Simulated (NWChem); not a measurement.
|  | SMILES | formula | geometry optimised at |
|---|---|---|---|
| A | C(/C=C/C)=C | C5H8 | PBE0/def2-SVP |
| B | [MgH][NH2] | MgNH3 | PBE0-D3(BJ)/def2-TZVP |
| C | [OH][Hf]([F])=[S] | HfHSOF | PBE0/def2-SVP |
| D | [SH][Pb][Cl] | PbHSCl, singlet | PBE-D3(BJ)/def2-SVP |

Problem. Rank by vertical ionisation energy (ΔSCF), lowest first, as NWChem gives it at BHandHLYP/def2-SVP; def2 core potentials past Kr. Flexible species stand in one conformer each, which need not be the lowest.

Solution. A (8.21 eV), B (8.48 eV), C (8.82 eV), D (9.36 eV)
